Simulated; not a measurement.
# NbB2: a closer look at a trial structure, part 3 of 4

Aim: for this structure of NbB2, see whether it has a gap, which orbitals make up the states near it and how charge is shared, tighten the relaxation, test it by its phonons and get its elastic tensor.

DFT PBE, scalar-relativistic, plane waves, PAW.

### 6 Phonon dispersion

Input file input.yaml:

```yaml
crystal:
  lattice:
    - [3.1084504249, 0.0, 0.0]
    - [-1.5542252125, 2.6919970344, 0.0]
    - [0.0, 0.0, 3.3315125481]
  atoms:
    - { symbol: Nb, position: [0.0, 0.0, 0.5] }
    - { symbol: B, position: [0.3333333333, 0.6666666667, 0.0] }
    - { symbol: B, position: [0.6666666667, 0.3333333333, 0.0] }
basis:
  ecutwfc: 420
kpoints:
  mp_grid: { grid: [18, 18, 14] }
hamiltonian:
  xc: pbe
scf:
  occupations: { method: fermi_dirac, width: 0.15 }
output:
  eigenvalues: true
phonons:
  method: dfpt
  eigenvectors: true
  qmesh: [3, 3, 2]
  temperatures: { t_max: 1000, t_step: 100 }
  qpath:
    path:
      - [[0.0, 0.0, 0.0], [0.5, 0.0, 0.0], [0.33333333, 0.33333333, 0.0], [0.0, 0.0, 0.0], [0.0, 0.0, 0.5], [0.5, 0.0, 0.5], [0.33333333, 0.33333333, 0.5], [0.0, 0.0, 0.5]]
      - [[0.5, 0.0, 0.5], [0.5, 0.0, 0.0]]
      - [[0.33333333, 0.33333333, 0.5], [0.33333333, 0.33333333, 0.0]]
    npoints: 8
```

Run with:

```sh
> dft run input.yaml --threads 1 --pin off --max-ram 2048MiB --backend cpu --events-out ev --progress --plain --runs-dir out
```

The program printed:

```text
Warning: RAYON_NUM_THREADS=1 ignored (pool sized by the plan → 1); use --threads N
Engine: dft, aarch64-unknown-linux-gnu
Pseudopotentials: kind: paw
Pseudopotential: Nb, paw, valence charge 13, recommended cutoff 420 eV (normal), Nb.paw
Pseudopotential: B, paw, valence charge 3, recommended cutoff 420 eV (normal), B.paw
Functional definition: PBE
  parameter kappa = 0.804
  parameter beta = 0.06672455060314922
  exchange = pbe_x(kappa = kappa, mu = beta*pi^2/3)
  correlation = pbe_c(beta = beta)
Crystal: 3 atoms, lattice volume = 27.878 Å³
Basis set: ecut = 420 eV, 551 PW (Γ), exchange–correlation on 48×48×48 points (8 copies of the dense FFT grid, shifted against one another)
Bands: 14, of which v1, the nominal top of the filled ones, is band 10 counted from 1 (9 counted from 0)
Symmetry: 24 space group operations
k-points: 296 of 4536
Non-local potential: Nb, projectors of the file, l = 0: 3, l = 1: 2, l = 2: 2, l = 3: 1
Non-local potential: B, projectors of the file, l = 0: 2, l = 1: 2, l = 2: 1
PAW form: soft (Blöchl's): semilocal exchange-correlation on the pseudo side does not see the compensation charge
PAW one-centre angular grid: Nb, 590 points (default); XC on 64 Gauss nodes
PAW one-centre angular grid: B, 110 points (default); XC on 64 Gauss nodes
Initial density: superposition of atomic densities (neutral atoms: chi_scale 0, normalization atom), corrected by the library's trained network
Initial wavefunctions: pseudopotential atomic-orbital guess
Functional: x = pbe(κ = 0.804, μ = 0.2195149727645171), c = pbe(β = 0.06672455060314922)
SCF iter   1: F=—  HF=-4866.342464 eV  |F-HF|=—  |Δ(HF+E_count)|=         —  Δρ=1.57e-3  dr2=4.13e-4  ethr=1.77e-3  ⟨swp⟩=5.1  Hψ=21601  notcnv=0
preconditioner: auto → none  [metal: Δε(μ)=0.004 eV  Ē_g=9.289 eV  σ=0.150 eV  W_gap=0.01  n_scr=8 (ndim 8)  ℏωp=23.3 eV  f_vac=0.000  D(μ)=1.04/eV (n_scr^D=8)  sad-step TF]
SCF iter   2: F=—  HF=-4866.342320 eV  |F-HF|=—  |Δ(HF+E_count)|=   1.44e-4  Δρ=9.40e-4  dr2=1.89e-4  ethr=2.18e-6  ⟨swp⟩=2.0  Hψ=7600  notcnv=0
SCF iter   3: F=—  HF=-4866.342314 eV  |F-HF|=—  |Δ(HF+E_count)|=   5.56e-6  Δρ=2.69e-4  dr2=1.17e-5  ethr=9.92e-7  ⟨swp⟩=2.0  Hψ=6554  notcnv=0
SCF iter   4: F=—  HF=-4866.342310 eV  |F-HF|=—  |Δ(HF+E_count)|=   4.29e-6  Δρ=8.57e-5  dr2=9.67e-7  ethr=6.17e-8  ⟨swp⟩=2.1  Hψ=6702  notcnv=0
SCF iter   5: F=—  HF=-4866.342310 eV  |F-HF|=—  |Δ(HF+E_count)|=   5.84e-7  Δρ=2.20e-5  dr2=7.97e-8  ethr=5.09e-9  ⟨swp⟩=2.0  Hψ=6966  notcnv=0
SCF iter   6: F=—  HF=-4866.342310 eV  |F-HF|=—  |Δ(HF+E_count)|=   3.44e-8  Δρ=6.04e-6  dr2=4.53e-9  ethr=4.20e-10  ⟨swp⟩=2.4  Hψ=7031  notcnv=0
SCF iter   7: F=—  HF=-4866.342310 eV  |F-HF|=—  |Δ(HF+E_count)|=   1.92e-9  Δρ=9.97e-7  dr2=1.29e-10  ethr=2.38e-11  ⟨swp⟩=2.0  Hψ=6408  notcnv=0
SCF iter   8: F=-4866.342310 eV  HF=-4866.342310 eV  |F-HF|=9.09e-13  |Δ(HF+E_count)|=  5.46e-11  Δρ=8.32e-8  dr2=8.26e-13  ethr=1.00e-12  ⟨swp⟩=3.9  Hψ=18599  notcnv=0
SCF 1 converged in 8 iterations: F = -4866.342310 eV  dr2 = 8.26e-13
phonons: the bands overlap, so this run is a metal and interpolates without the dipole-dipole term. If the crystal is really an insulator or semiconductor, its LO-TO splitting is missing
NSCF: frozen V_eff on 296 k-points
NSCF: frozen V_eff on 728 k-points
DFPT response loops at q = (0, 0, 0) (fractional): preconditioner auto → Kerker (q_TF=auto, 2.559 Å⁻¹) (partly filled bands, converged f_vac=0.000); β = 1.00, the filter's whole step (`scf.mixing.beta` (0.50) is not read by the response loops under this deck's `scf.mixing.preconditioner`; to damp them name `kerker` or `kerker_dos`, under which they read `scf.mixing.beta`, and type it under 1.00, their step now; both keys bind the ground state too); Broyden in place of MSR1
NSCF: frozen V_eff on 1456 k-points
DFPT response loops at q = (0, 0, -0.5) (fractional): mixed as the last ones told, above
NSCF: frozen V_eff on 2736 k-points
DFPT response loops at q = (0, 0.3333333333333333, 0) (fractional): mixed as the last ones told, above
phonons.qmesh, q = [0.0000, 0.3333, 0.0000]: its response loops start from zero, take more passes and end by a threshold: the memory limit or budget leaves too little room for the subspace of the ground state's own states beside the solves, or none could be made (phonons.method)
NSCF: frozen V_eff on 2736 k-points
DFPT response loops at q = (0, 0.3333333333333333, -0.5) (fractional): mixed as the last ones told, above
phonons.qmesh, q = [0.0000, 0.3333, -0.5000]: its response loops start from zero, take more passes and end by a threshold: the memory limit or budget leaves too little room for the subspace of the ground state's own states beside the solves, or none could be made (phonons.method)
```

It took 17 min on 1 thread of Arm Neoverse V1, shared host.

It was stopped at the time limit.

### 7 Linear response at Γ

Input file input.yaml:

```yaml
crystal:
  lattice:
    - [3.1084504249, 0.0, 0.0]
    - [-1.5542252125, 2.6919970344, 0.0]
    - [0.0, 0.0, 3.3315125481]
  atoms:
    - { symbol: Nb, position: [0.0, 0.0, 0.5] }
    - { symbol: B, position: [0.3333333333, 0.6666666667, 0.0] }
    - { symbol: B, position: [0.6666666667, 0.3333333333, 0.0] }
basis:
  ecutwfc: 420
kpoints:
  mp_grid: { grid: [18, 18, 14] }
hamiltonian:
  xc: pbe
scf:
  occupations: { method: fermi_dirac, width: 0.15 }
output:
  eigenvalues: true
phonons:
  method: dfpt
  eigenvectors: true
```

Run with:

```sh
> dft run input.yaml --threads 1 --pin off --max-ram 2048MiB --backend cpu --events-out ev --progress --plain --runs-dir out
```

The program printed:

```text
Warning: RAYON_NUM_THREADS=1 ignored (pool sized by the plan → 1); use --threads N
zone centre: on kpoints.mp_grid the ground state, and the responses unless they are solved on pairs of k-points, stand on 728 of the mesh's 4536 k-points, reduced under 4 symmetry operations, with k and −k counted as one. Each operation leaves every solved displacement unchanged or reverses it
[... 9 set-up lines as earlier in the session ...]
Crystal: 3 atoms, lattice volume = 27.878 Å³
Basis set: ecut = 420 eV, 551 PW (Γ), exchange–correlation on 48×48×48 points (8 copies of the dense FFT grid, shifted against one another)
Bands: 14, of which v1, the nominal top of the filled ones, is band 10 counted from 1 (9 counted from 0)
[... 1 set-up line as earlier in the session ...]
k-points: 728 of 4536 (irreducible under 4 space group operations, time reversal used)
[... 8 set-up lines as earlier in the session ...]
SCF iter   1: F=—  HF=-4866.342467 eV  |F-HF|=—  |Δ(HF+E_count)|=         —  Δρ=1.57e-3  dr2=4.12e-4  ethr=1.77e-3  ⟨swp⟩=5.1  Hψ=53007  notcnv=0
preconditioner: auto → none  [metal: Δε(μ)=0.004 eV  Ē_g=9.289 eV  σ=0.150 eV  W_gap=0.01  n_scr=8 (ndim 8)  ℏωp=23.3 eV  f_vac=0.000  D(μ)=1.04/eV (n_scr^D=8)  sad-step TF]
SCF iter   2: F=—  HF=-4866.342320 eV  |F-HF|=—  |Δ(HF+E_count)|=   1.47e-4  Δρ=9.40e-4  dr2=1.89e-4  ethr=2.17e-6  ⟨swp⟩=2.0  Hψ=18697  notcnv=0
SCF iter   3: F=—  HF=-4866.342314 eV  |F-HF|=—  |Δ(HF+E_count)|=   5.76e-6  Δρ=2.70e-4  dr2=1.19e-5  ethr=9.93e-7  ⟨swp⟩=2.0  Hψ=16141  notcnv=0
SCF iter   4: F=—  HF=-4866.342310 eV  |F-HF|=—  |Δ(HF+E_count)|=   4.56e-6  Δρ=8.58e-5  dr2=9.51e-7  ethr=6.25e-8  ⟨swp⟩=2.1  Hψ=16494  notcnv=0
SCF iter   5: F=—  HF=-4866.342310 eV  |F-HF|=—  |Δ(HF+E_count)|=   4.34e-8  Δρ=2.19e-5  dr2=7.85e-8  ethr=5.00e-9  ⟨swp⟩=2.0  Hψ=17122  notcnv=0
SCF iter   6: F=—  HF=-4866.342310 eV  |F-HF|=—  |Δ(HF+E_count)|=   3.40e-8  Δρ=6.01e-6  dr2=4.44e-9  ethr=4.13e-10  ⟨swp⟩=2.4  Hψ=17048  notcnv=0
SCF iter   7: F=—  HF=-4866.342310 eV  |F-HF|=—  |Δ(HF+E_count)|=   1.89e-9  Δρ=9.94e-7  dr2=1.26e-10  ethr=2.34e-11  ⟨swp⟩=2.0  Hψ=15755  notcnv=0
SCF iter   8: F=-4866.342310 eV  HF=-4866.342310 eV  |F-HF|=9.09e-13  |Δ(HF+E_count)|=  4.91e-11  Δρ=8.53e-8  dr2=8.33e-13  ethr=1.00e-12  ⟨swp⟩=4.0  Hψ=45736  notcnv=0
SCF 1 converged in 8 iterations: F = -4866.342310 eV  dr2 = 8.33e-13
DFPT response loops at Γ: preconditioner auto → Kerker (q_TF=auto, 2.559 Å⁻¹) (partly filled bands, converged f_vac=0.000); β = 1.00, the filter's whole step (`scf.mixing.beta` (0.50) is not read by the response loops under this deck's `scf.mixing.preconditioner`; to damp them name `kerker` or `kerker_dos`, under which they read `scf.mixing.beta`, and type it under 1.00, their step now; both keys bind the ground state too); Broyden in place of MSR1
SCF converged after 8 iterations
Free energy (F): -4866.342310 eV
Harris-Foulkes:  -4866.342310 eV  (|F-HF|=9.09e-13)
Internal energy: -4866.266191 eV  (E = F + TS)
E sigma→0 (E₀):  -4866.304250 eV
Entropy (-TS):   -0.076118 eV (-25.373 meV/atom)
Fermi energy:    18.320850 eV
--- Per-component energies (eV) ---
  E_band       = -21.586234
  E_kinetic    = 496.915822
  E_local      = -712.303584  (includes V_loc(G=0)·N_el)
  E_nonlocal   = 140.541974
  E_hartree    = 229.244666
  E_xc         = -242.452590
  E_vxc        = -292.867582  (∫ρ·V_xc dr)
  E_paw        = -3230.298071  (= ΣΔE_a)
  E_vpaw       = -112.362186  (= ΣTr[D̂ρ^β])
  E_aug_tail   = 0.000003  (compensation charges beyond the density's cutoff)
  E_ewald      = -1547.914411
  E_smearing   = -0.076118  (= −TS)
  E_closure    = 0.000000  (closes the sum)
  Σ components = -4866.342310   (vs F -4866.342310, Δ=0.00e0)
--- Band table (eV; the first three rows and the last of 728) ---
  k-point 0: bands = ["-37.4370", "-13.6218", "-13.1839", "-13.1839", "4.0835", "14.0593", "14.0593", "14.0958", "15.1495", "19.5552", "19.5552", "21.3838", "21.3838", "22.5974"]
  k-point 1: bands = ["-37.4359", "-13.6394", "-13.1825", "-13.1825", "4.1644", "13.7016", "14.1158", "14.1158", "15.5014", "19.2309", "19.2309", "21.2057", "21.2057", "22.6237"]
  k-point 2: bands = ["-37.4329", "-13.6883", "-13.1787", "-13.1787", "4.3996", "12.9788", "14.2848", "14.2848", "16.1179", "18.5789", "18.5789", "20.7176", "20.7176", "22.6187"]
  k-point 727: bands = ["-37.3308", "-13.7942", "-13.7245", "-13.4461", "7.2309", "9.6779", "12.2944", "13.4218", "14.0462", "20.2545", "21.5107", "21.7770", "23.2423", "24.9358"]
--- Phonons (Γ-DFPT): 4 representative perturbations + reference, on 728 of 4536 k-points (Σ response iterations 12) ---
  k mesh reduced under 4 symmetry operations, with k and −k counted as one. Each operation leaves every solved displacement unchanged or reverses it
  ASR residual: 1.514e-3 → 0.000e0 eV/Å²; symmetrization residual: 1.449e-6 eV/Å²
  ASR residual per site (eV/Å²): 1.51e-3 5.18e-5 5.18e-5
  Γ frequencies (cm⁻¹): 0.00 0.00 0.00 411.86 411.86 470.38 542.74 786.35 786.35
  non-analytic LO–TO correction: not included (Born effective charges unavailable; polar crystals: no LO–TO splitting at Γ)
```

It took 2 min on 1 thread of Arm Neoverse V1, shared host; peak memory 1.1 GiB.

The optical modes at Γ, the three translations left out (i: imaginary):

| cm⁻¹ | modes |
| --- | --- |
| 412 | 2 |
| 470 | 1 |
| 543 | 1 |
| 786 | 2 |

Displacements in the lowest optical mode (412 cm⁻¹), eigenvector over the root of the mass, scaled so that the longest move is 1. It is one member of a degenerate level, so its direction within the level is arbitrary.

| atom | x | y | z |
| --- | --- | --- | --- |
| Nb1 | -0.23 | 0.00 | 0.00 |
| B2 | 1.00 | 0.00 | 0.00 |
| B3 | 1.00 | 0.00 | 0.00 |

Displacements in the highest mode (786 cm⁻¹), eigenvector over the root of the mass, scaled so that the longest move is 1. It is one member of a degenerate level, so its direction within the level is arbitrary.

| atom | x | y | z |
| --- | --- | --- | --- |
| Nb1 | 0.00 | 0.00 | 0.00 |
| B2 | -0.95 | -0.31 | 0.00 |
| B3 | 0.95 | 0.31 | 0.00 |

(Part 3 of 4 ends here.)
